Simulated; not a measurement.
# Bi9Sb7: band edges up the ladder, part 2 of 2

Aim: the gap, band edges and levels at named points of Bi9Sb7.

DFT PBE+D3(BJ), scalar-relativistic, plane waves, PAW. The steps go on from the part before.

### 4 The relaxation

File input.yaml:

```yaml
crystal:
  lattice:
    - [8.9010218817, 0.0018555701, 0.0035674111]
    - [4.44890397, -7.705727714, 0.0]
    - [4.4468774967, -2.5697458896, -7.6391466441]
  atoms:
    - { symbol: Bi, position: [0.1090725169, 0.6193624429, 0.1522025974] }
    - { symbol: Bi, position: [0.1155239657, 0.1166148738, 0.1512462868] }
    - { symbol: Bi, position: [0.1146412593, 0.6164976085, 0.6438414869] }
    - { symbol: Bi, position: [0.1146412593, 0.1250196452, 0.6438414869] }
    - { symbol: Sb, position: [0.6197199749, 0.6204921303, 0.150982088] }
    - { symbol: Sb, position: [0.6197199749, 0.1088058067, 0.150982088] }
    - { symbol: Sb, position: [0.6251845079, 0.6147659826, 0.6452835268] }
    - { symbol: Bi, position: [0.6204547865, 0.1188638212, 0.6418175711] }
    - { symbol: Sb, position: [0.3901321774, 0.8805033434, 0.3488611358] }
    - { symbol: Bi, position: [0.3912991829, 0.3799535712, 0.3487936746] }
    - { symbol: Bi, position: [0.3860324273, 0.874808012, 0.8533780843] }
    - { symbol: Bi, position: [0.3860324273, 0.3857814764, 0.8533780843] }
    - { symbol: Sb, position: [0.8753248979, 0.8867262474, 0.3528942939] }
    - { symbol: Sb, position: [0.8753248979, 0.3850545608, 0.3528942939] }
    - { symbol: Bi, position: [0.880621296, 0.8804472877, 0.8584841287] }
    - { symbol: Sb, position: [0.8762744479, 0.3863031899, 0.8511191724] }
basis:
  ecutwfc: 420
kpoints:
  mp_grid: { grid: [6, 6, 6] }
hamiltonian:
  xc: pbe
  dispersion: d3bj
scf:
  occupations: { method: gaussian, width: 0.1 }
output:
  forces: true
  stress: true
  eigenvalues: true
relax:
  adjacent_minimum: "off"
  f_tol: 0.005
  max_steps: 80
  cell: { stress_tol: 0.05 }
```

Command:

```
> dft run input.yaml --threads 4 --pin off --max-ram 10240MiB --backend cpu --events-out ev --progress --plain --runs-dir out
```

The program printed:

```text
Warning: RAYON_NUM_THREADS=4 ignored (pool sized by the plan → 4); use --threads N
Engine: dft, x86_64-unknown-linux-gnu
Pseudopotentials: kind: paw
Pseudopotential: Bi, paw, valence charge 15, recommended cutoff 420 eV (normal), Bi.paw
Pseudopotential: Sb, paw, valence charge 15, recommended cutoff 420 eV (normal), Sb.paw
Functional definition: PBE
  parameter kappa = 0.804
  parameter beta = 0.06672455060314922
  exchange = pbe_x(kappa = kappa, mu = beta*pi^2/3)
  correlation = pbe_c(beta = beta)
Crystal: 16 atoms, lattice volume = 524.105 Å³
Basis set: ecut = 420 eV, 10251 PW (Γ), exchange–correlation on 120×120×128 points (8 copies of the dense FFT grid, shifted against one another)
Bands: 144, of which v1, the nominal top of the filled ones, is band 120 counted from 1 (119 counted from 0)
Symmetry: 2 space group operations
Space group: Cm (ITA 8), of the structure as read, at distance tolerance 8.1e-5 Å
k-points: 68 of 216 (time reversal used)
Non-local potential: Bi, projectors of the file, l = 0: 2, l = 1: 2, l = 2: 2, l = 3: 2
Non-local potential: Sb, projectors of the file, l = 0: 2, l = 1: 2, l = 2: 2, l = 3: 2
PAW form: soft (Blöchl's): semilocal exchange-correlation on the pseudo side does not see the compensation charge
PAW one-centre angular grid: Bi, 590 points (default); XC on 64 Gauss nodes
PAW one-centre angular grid: Sb, 590 points (default); XC on 64 Gauss nodes
Initial density: superposition of atomic densities (neutral atoms: chi_scale 0, normalization atom), corrected by the library's trained network
Initial wavefunctions: pseudopotential atomic-orbital guess
Functional: x = pbe(κ = 0.804, μ = 0.2195149727645171), c = pbe(β = 0.06672455060314922)
SCF iter   1: F=—  HF=-156967.506805 eV  |F-HF|=—  |Δ(HF+E_count)|=         —  Δρ=1.68e-3  dr2=2.72e-2  ethr=1.77e-3  ⟨swp⟩=6.5  Hψ=39408  notcnv=0  defer=42
preconditioner: auto → Kerker (q_TF=auto, 2.395 Å⁻¹)  [metal: Δε(μ)=0.062 eV  Ē_g=8.086 eV  σ=0.100 eV  W_gap=0.34  n_scr=118 (ndim 8)  ℏωp=14.5 eV  f_vac=0.002  D(μ)=1.34/eV (n_scr^D=0)]
SCF iter   2: F=—  HF=-156967.497035 eV  |F-HF|=—  |Δ(HF+E_count)|=   9.77e-3  Δρ=9.91e-4  dr2=1.03e-2  ethr=1.13e-5  ⟨swp⟩=2.4  Hψ=18213  notcnv=0  defer=50
SCF iter   3: F=—  HF=-156967.496635 eV  |F-HF|=—  |Δ(HF+E_count)|=   4.00e-4  Δρ=3.19e-4  dr2=1.20e-3  ethr=4.27e-6  ⟨swp⟩=3.0  Hψ=16902  notcnv=0  defer=50
SCF iter   4: F=—  HF=-156967.496393 eV  |F-HF|=—  |Δ(HF+E_count)|=   2.42e-4  Δρ=1.35e-4  dr2=2.95e-4  ethr=5.01e-7  ⟨swp⟩=2.6  Hψ=14323  notcnv=0  defer=50
SCF iter   5: F=—  HF=-156967.496335 eV  |F-HF|=—  |Δ(HF+E_count)|=   5.77e-5  Δρ=4.89e-5  dr2=2.71e-5  ethr=1.23e-7  ⟨swp⟩=3.0  Hψ=16964  notcnv=0  defer=50
SCF iter   6: F=—  HF=-156967.496094 eV  |F-HF|=—  |Δ(HF+E_count)|=   2.42e-4  Δρ=1.50e-5  dr2=2.17e-6  ethr=1.13e-8  ⟨swp⟩=2.0  Hψ=11405  notcnv=0  defer=51
SCF iter   7: F=—  HF=-156967.496094 eV  |F-HF|=—  |Δ(HF+E_count)|=   3.77e-7  Δρ=4.72e-6  dr2=2.48e-7  ethr=9.05e-10  ⟨swp⟩=2.4  Hψ=16784  notcnv=0  defer=51
SCF iter   8: F=-156967.496094 eV  HF=-156967.496094 eV  |F-HF|=5.18e-9  |Δ(HF+E_count)|=   6.17e-8  Δρ=1.45e-6  dr2=3.10e-8  ethr=4.17e-11  ⟨swp⟩=11.5  Hψ=45081  notcnv=0
SCF 1 converged in 8 iterations: F = -156967.496094 eV  dr2 = 3.10e-8
relax step   1: F+E_penalty+E_count = -156967.49609396 eV  Δ(F+E_penalty+E_count) = +0.000e0 eV  max|allowed force component| = 1.318e-1 eV/Å  Δτ_max = 0.0000 Å  P = +0.058 GPa  Ω = 524.105 Å³  (8 SCF iters, dr2 threshold 1.00e-7 eV, accepted)
[... 13 lines left out ...]
relax step   2: F+E_penalty+E_count = -156967.49905112 eV  Δ(F+E_penalty+E_count) = -2.957e-3 eV  max|allowed force component| = 1.192e-1 eV/Å  Δτ_max = 0.0327 Å  P = -0.203 GPa  Ω = 523.459 Å³  energy of the carried Pulay correction = +1.266e-4 eV  (6 SCF iters, dr2 threshold 1.09e-6 eV, accepted)
[... 10 lines left out ...]
relax step   3: F+E_penalty+E_count = -156967.50702448 eV  Δ(F+E_penalty+E_count) = -7.973e-3 eV  max|allowed force component| = 8.418e-3 eV/Å  Δτ_max = 0.0116 Å  P = -0.041 GPa  Ω = 522.751 Å³  energy of the carried Pulay correction = +2.655e-4 eV  (5 SCF iters, dr2 threshold 8.88e-7 eV, accepted)
[... 10 lines left out ...]
relax step   4: F+E_penalty+E_count = -156967.50756171 eV  Δ(F+E_penalty+E_count) = -5.372e-4 eV  max|allowed force component| = 1.316e-2 eV/Å  Δτ_max = 0.0022 Å  P = -0.010 GPa  Ω = 522.226 Å³  energy of the carried Pulay correction = +3.687e-4 eV  (5 SCF iters, dr2 threshold 2.49e-8 eV, accepted)
[... 9 lines left out ...]
relax step   5: F+E_penalty+E_count = -156967.50782002 eV  Δ(F+E_penalty+E_count) = -2.583e-4 eV  max|allowed force component| = 2.480e-3 eV/Å  Δτ_max = 0.0040 Å  P = -0.004 GPa  Ω = 521.786 Å³  energy of the carried Pulay correction = +4.552e-4 eV  (5 SCF iters, dr2 threshold 1.08e-8 eV, accepted)
[... 9 lines left out ...]
relax step   6: F+E_penalty+E_count = -156967.50734775 eV  Δ(F+E_penalty+E_count) = +4.723e-4 eV  max|allowed force component| = 2.479e-3 eV/Å  Δτ_max = 0.0000 Å  P = -0.004 GPa  Ω = 521.786 Å³  stress off target by 7.03e-3 GPa  SCF on the basis re-selected at this cell (its energy is not comparable with the rows above)  (5 SCF iters)
basis re-selected at this cell: Δ(F+E_penalty+E_count) = +4.723e-4 eV, ΔP = +0.000 GPa vs the last step (what re-selecting the basis moved, of the pressure what is left beyond the Pulay correction that the steps carried, after the strain that the cell walked since its last selection, with what the two solves' SCF thresholds leave and, on support functions, any second-order correction that the steps lacked; it is no measure of the basis error at this ecutwfc). This SCF's stress stands 7.03e-3 GPa from its target on what of the cell is left free (relax.cell.stress_tol is 5.00e-2 GPa) and its largest allowed force component is 2.48e-3 eV/Å (relax.f_tol is 5.00e-3 eV/Å): within both
SCF converged after 5 iterations
Free energy (F): -156967.507348 eV
Harris-Foulkes:  -156967.507348 eV  (|F-HF|=5.82e-11)
Internal energy: -156967.500274 eV  (E = F + TS)
E sigma→0 (E₀):  -156967.503811 eV
Entropy (-TS):   -0.007074 eV (-0.442 meV/atom)
Fermi energy:    9.987497 eV
--- Per-component energies (eV) ---
  E_band       = -2125.136450
  E_kinetic    = 4172.510777
  E_local      = -25063.425113  (includes V_loc(G=0)·N_el)
  E_nonlocal   = 7570.732736
  E_hartree    = 9600.555589
  E_xc         = -2330.897519
  E_vxc        = -1972.500676  (∫ρ·V_xc dr)
  E_paw        = -127995.210930  (= ΣΔE_a)
  E_vpaw       = -6033.561988  (= ΣTr[D̂ρ^β])
  E_aug_tail   = -0.003935  (compensation charges beyond the density's cutoff)
  E_ewald      = -22914.290810
  E_disp       = -7.471070  (pairwise vdW)
  E_smearing   = -0.007074  (= −TS)
  E_closure    = 0.000000  (closes the sum)
  Σ components = -156967.507348   (vs F -156967.507348, Δ=0.00e0)
--- Forces (eV/Å), atoms counted from 1 ---
  atom   1  Bi     0.00064403     0.00037183    -0.00180890
  atom   2  Bi    -0.00068831    -0.00039739     0.00048083
  atom   3  Bi     0.00055345    -0.00088613    -0.00102429
  atom   4  Bi    -0.00049069     0.00092237    -0.00102429
  atom   5  Sb    -0.00101657    -0.00007991    -0.00028302
  atom   6  Sb    -0.00057749    -0.00084043    -0.00028302
  atom   7  Sb    -0.00166428    -0.00096088     0.00098088
  atom   8  Bi     0.00247942     0.00143149    -0.00111493
  atom   9  Sb     0.00064005     0.00036953    -0.00080215
  atom  10  Bi    -0.00002560    -0.00001478     0.00197282
  atom  11  Bi     0.00043350     0.00037128     0.00081465
  atom  12  Bi     0.00053829     0.00018978     0.00081465
  atom  13  Sb     0.00010627     0.00039845    -0.00054090
  atom  14  Sb     0.00039820    -0.00010719    -0.00054090
  atom  15  Bi    -0.00240280    -0.00138726     0.00223598
  atom  16  Sb     0.00107257     0.00061925     0.00012237
  max |Σ_I F_I| component: 2.18e-7 eV/Å
--- Stress (GPa, compression-positive) ---
       -0.003106       0.001134      -0.003688
        0.001134      -0.004416      -0.002129
       -0.003688      -0.002129      -0.003078
  P = ⅓ Tr σ = -0.0035 GPa (-0.035 kbar)
--- Band table (eV; the first three rows and the last of 68) ---
  k-point 0: bands = ["-19.1743", "-19.1616", "-19.1364", "-19.1259", "-19.1147", "-19.1084", "-19.1053", "-19.1027", "-19.0987", "-19.0923", "-19.0852", "-19.0823", "-19.0712", "-19.0693", "-19.0605", "-19.0521", "-19.0466", "-19.0427", "-19.0421", "-19.0405", "-19.0356", "-19.0330", "-19.0327", "-19.0274", "-19.0249", "-19.0194", "-19.0143", "-19.0110", "-18.9972", "-18.9906", "-18.9794", "-18.9780", "-18.9676", "-18.9662", "-18.9499", "-13.0534", "-12.9884", "-12.9561", "-12.9447", "-12.9141", "-12.9091", "-12.9046", "-12.8966", "-12.8869", "-12.8808", "-12.8725", "-12.8718", "-12.8653", "-12.8620", "-12.8612", "-12.8606", "-12.8580", "-12.8534", "-12.8507", "-12.8460", "-12.8362", "-12.8247", "-12.8214", "-12.8168", "-12.8049", "-12.8045", "-12.7933", "-12.7810", "-12.7804", "-12.7715", "-12.7661", "-12.7658", "-12.7610", "-12.7535", "-12.7293", "-12.7264", "-12.7239", "-12.7183", "-12.7038", "-12.6989", "-12.6973", "-12.6931", "-12.6560", "-12.6043", "-12.5943", "-3.0425", "-1.5688", "-1.2899", "-1.2616", "-1.1398", "-0.8902", "-0.8651", "-0.3668", "-0.1909", "-0.0283", "0.1281", "0.6753", "1.4045", "1.6039", "1.7832", "4.0093", "4.8988", "4.9049", "4.9184", "6.6424", "6.6612", "6.6718", "6.7432", "6.7644", "6.7689", "8.2611", "8.4714", "8.4844", "8.6064", "8.6198", "8.6978", "8.7114", "8.8085", "8.8260", "9.2632", "9.3015", "9.3341", "9.6283", "9.6554", "9.8121", "9.8217", "9.8743", "9.9555", "10.2787", "10.2955", "10.3257", "10.3572", "10.3763", "10.6347", "10.6624", "10.6666", "10.7882", "12.1192", "12.1632", "12.1781", "12.6610", "12.9949", "12.9954", "14.9933", "15.0197", "15.0312", "15.3218", "15.3697", "15.4024"]
[... 3 lines left out ...]
--- Relaxed structure (5 steps of the walk, 5 accepted, 1 SCFs on fresh bases) ---
  F+E_penalty+E_count = -156967.50734775 eV   max|allowed force component| = 2.479e-3 eV/Å   (the final SCF, on the basis selected at the relaxed cell)
  cell:  # Å, volume = 521.7857 Å³
    - [8.891421121349174, 0.0016539248144846754, 0.002963476837328186]
    - [4.444278219764403, -7.6977156796093595, 1.3197879925467512e-11]
    - [4.442650000947656, -2.566845279123552, -7.621777102772075]
  atoms:
    - { symbol: Bi, position: [0.11060468431012169, 0.6197737298919144, 0.14984785590604974] }
    - { symbol: Bi, position: [0.11567062009479168, 0.11770101440170999, 0.14892735110178848] }
    - { symbol: Bi, position: [0.1152611256023687, 0.6177501183717031, 0.6424912824761385] }
    - { symbol: Bi, position: [0.1152611256023684, 0.12449747354979032, 0.6424912824761385] }
    - { symbol: Sb, position: [0.6203231530477421, 0.6201183122119712, 0.1495568824526328] }
    - { symbol: Sb, position: [0.6203231530477415, 0.11000165228765448, 0.14955688245263277] }
    - { symbol: Sb, position: [0.6258431445761938, 0.6157962798033167, 0.6425642958171727] }
    - { symbol: Bi, position: [0.6217520190634831, 0.11914325041939317, 0.639961480097731] }
    - { symbol: Sb, position: [0.38974832179831953, 0.8800478016259022, 0.3501560749498769] }
    - { symbol: Bi, position: [0.38950281251419483, 0.37918930936730294, 0.35211856875119996] }
    - { symbol: Bi, position: [0.3857003642811671, 0.8746707065265642, 0.8547075104666743] }
    - { symbol: Bi, position: [0.38570036428116694, 0.38492141872559543, 0.8547075104666741] }
    - { symbol: Sb, position: [0.8746383598751628, 0.885417063870318, 0.3548698711481808] }
    - { symbol: Sb, position: [0.8746383598751629, 0.3850747051063387, 0.35486987114818075] }
    - { symbol: Bi, position: [0.879328870013218, 0.8798165867305834, 0.8610379565256165] }
    - { symbol: Sb, position: [0.8757035220167979, 0.3860805772099454, 0.8521353235633119] }
```

Run time: 12 min. Hardware: 4 threads of Intel Xeon Platinum 8488C (Sapphire Rapids), shared host; peak memory 4 GiB.

The steps of the relaxation:

```
step  E - E(step 1) (eV/cell)  largest force component (eV/Å)  pressure (GPa)  volume (Å³)
   1                   0.0000                          0.1318            0.06       524.10
   2                  -0.0030                          0.1192           -0.20       523.46
   3                  -0.0109                          0.0084           -0.04       522.75
   4                  -0.0115                          0.0132           -0.01       522.23
   5                  -0.0117                          0.0025            0.00       521.79
   6                  -0.0113                          0.0025            0.00       521.79
```

Step 1 is the start. Step 6 repeats the geometry before it on a plane-wave basis chosen anew for that cell, so its energy need not be comparable with the rows above.

Lengths and angles in the start's conventional setting:

|  | before | after | change |
| --- | --- | --- | --- |
| a (Å) | 15.419 | 15.402 | -0.1 % |
| b (Å) | 8.898 | 8.889 | -0.1 % |
| c (Å) | 9.212 | 9.194 | -0.2 % |
| β (°) | 123.97 | 123.99 | 0.0 % |
| volume (Å³/atom) | 32.76 | 32.61 | -0.4 % |
| shortest distance (Å) | 2.922 | 2.934 | +0.4 % |
| space group (0.01 Å) | Cm | Cm | same |

Forces and stress were held to the start's 2 operations: a distortion of lower symmetry was not tested.

### 5 The run at PBE+D3(BJ)

File input.yaml:

```yaml
crystal:
  lattice:
    - [8.8914211213, 0.0016539248, 0.0029634768]
    - [4.4442782198, -7.6977156796, 0.0]
    - [4.4426500009, -2.5668452791, -7.6217771028]
  atoms:
    - { symbol: Bi, position: [0.1106046843, 0.6197737299, 0.1498478559] }
    - { symbol: Bi, position: [0.1156706201, 0.1177010144, 0.1489273511] }
    - { symbol: Bi, position: [0.1152611256, 0.6177501184, 0.6424912825] }
    - { symbol: Bi, position: [0.1152611256, 0.1244974735, 0.6424912825] }
    - { symbol: Sb, position: [0.620323153, 0.6201183122, 0.1495568825] }
    - { symbol: Sb, position: [0.620323153, 0.1100016523, 0.1495568825] }
    - { symbol: Sb, position: [0.6258431446, 0.6157962798, 0.6425642958] }
    - { symbol: Bi, position: [0.6217520191, 0.1191432504, 0.6399614801] }
    - { symbol: Sb, position: [0.3897483218, 0.8800478016, 0.3501560749] }
    - { symbol: Bi, position: [0.3895028125, 0.3791893094, 0.3521185688] }
    - { symbol: Bi, position: [0.3857003643, 0.8746707065, 0.8547075105] }
    - { symbol: Bi, position: [0.3857003643, 0.3849214187, 0.8547075105] }
    - { symbol: Sb, position: [0.8746383599, 0.8854170639, 0.3548698711] }
    - { symbol: Sb, position: [0.8746383599, 0.3850747051, 0.3548698711] }
    - { symbol: Bi, position: [0.87932887, 0.8798165867, 0.8610379565] }
    - { symbol: Sb, position: [0.875703522, 0.3860805772, 0.8521353236] }
basis:
  ecutwfc: 420
kpoints:
  mp_grid: { grid: [6, 6, 6] }
  band_path:
    path: [[0.0, 0.0, 0.0], [0.0, 0.33333333, -0.33333333]]
    npoints: 1
hamiltonian:
  xc: pbe
  dispersion: d3bj
scf:
  occupations: { method: gaussian, width: 0.1 }
  n_extra_bands: 11
output:
  forces: true
  stress: true
  eigenvalues: true
```

Command:

```
> dft run input.yaml --threads 4 --pin off --max-ram 10240MiB --backend cpu --events-out ev --progress --plain --runs-dir out
```

The program printed, shortened:

```text
Warning: RAYON_NUM_THREADS=4 ignored (pool sized by the plan → 4); use --threads N
scf.n_extra_bands = 11 over 120 filled bands (N_el = 240.0): the run solves 131 bands
[...]
Pseudopotentials: kind: paw
Pseudopotential: Bi, paw, valence charge 15, recommended cutoff 420 eV (normal), Bi.paw
Pseudopotential: Sb, paw, valence charge 15, recommended cutoff 420 eV (normal), Sb.paw
Functional definition: PBE
[...]
Crystal: 16 atoms, lattice volume = 521.786 Å³
Basis set: ecut = 420 eV, 10195 PW (Γ), exchange–correlation on 120×120×128 points (8 copies of the dense FFT grid, shifted against one another)
Bands: 131, of which v1, the nominal top of the filled ones, is band 120 counted from 1 (119 counted from 0)
Symmetry: 2 space group operations
Space group: Cm (ITA 8), of the structure as read, at distance tolerance 8.1e-5 Å
k-points: 68 of 216 (time reversal used)
[...]
NSCF: frozen V_eff on 2 k-points
SCF converged after 8 iterations
Free energy (F): -156967.507348 eV
[...]
E sigma→0 (E₀):  -156967.503811 eV
Entropy (-TS):   -0.007074 eV (-0.442 meV/atom)
Fermi energy:    9.987497 eV
[...]
--- Forces (eV/Å), atoms counted from 1 ---
  atom   1  Bi     0.00064510     0.00037245    -0.00182036
  atom   2  Bi    -0.00068995    -0.00039834     0.00046013
  atom   3  Bi     0.00055104    -0.00089075    -0.00102407
  atom   4  Bi    -0.00049590     0.00092259    -0.00102407
  atom   5  Sb    -0.00101968    -0.00007781    -0.00029477
  atom   6  Sb    -0.00057723    -0.00084417    -0.00029477
  atom   7  Sb    -0.00166563    -0.00096165     0.00098103
  atom   8  Bi     0.00248333     0.00143375    -0.00111148
[...]
--- Stress (GPa, compression-positive) ---
       -0.003113       0.001136      -0.003689
        0.001136      -0.004424      -0.002130
       -0.003689      -0.002130      -0.003095
  P = ⅓ Tr σ = -0.0035 GPa (-0.035 kbar)
--- Band table (eV; the first three rows and the last of 68) ---
[...]
```

Wall time 2.2 min (4 threads of Intel Xeon Platinum 8488C (Sapphire Rapids), shared host); peak memory 3.7 GiB.

Levels at named points, in eV from the top of the last band filled by count:

```tsv
point	band 118	band 119	band 120	band 121	band 122	band 123
Γ	-0.32	-0.30	-0.14	-0.13	-0.08	0.00
top*	-0.45	-0.38	0.00	0.44	0.61	0.72
```

* Points where the relaxation's level has its edges, typed into the path; another level's edges can lie beside them.

### 6 All levels side by side

```tsv
level	k mesh	gap (eV)	least direct gap (eV)	top at	bottom at	CPU time (s)
PBE+D3(BJ)	6×6×6	0.00	0.01	(0.00, 0.33, -0.33)	Γ	500
```

Gaps are by band count over the mesh and the named points; a gap of 0 means that the bands overlap or touch.

### 7 What came out

What follows sums up all 2 parts. Changes of volume or cell count from the first structure of part 1.

| quantity | value |
| --- | --- |
| relaxed cell (conventional) | a = 15.402 Å, b = 8.889 Å, c = 9.194 Å, α = 90.00°, β = 123.99°, γ = 90.00° |
| space group (0.01 Å) | Cm (No. 8) |
| volume | 32.61 Å³/atom |
| gap, PBE+D3(BJ) | 0.00 eV |

**Reading.** The cell shrank by 0.8 % in volume on relaxing. At PBE+D3(BJ) the bands touch or overlap. The runs treat Bi, Sb without spin-orbit coupling.
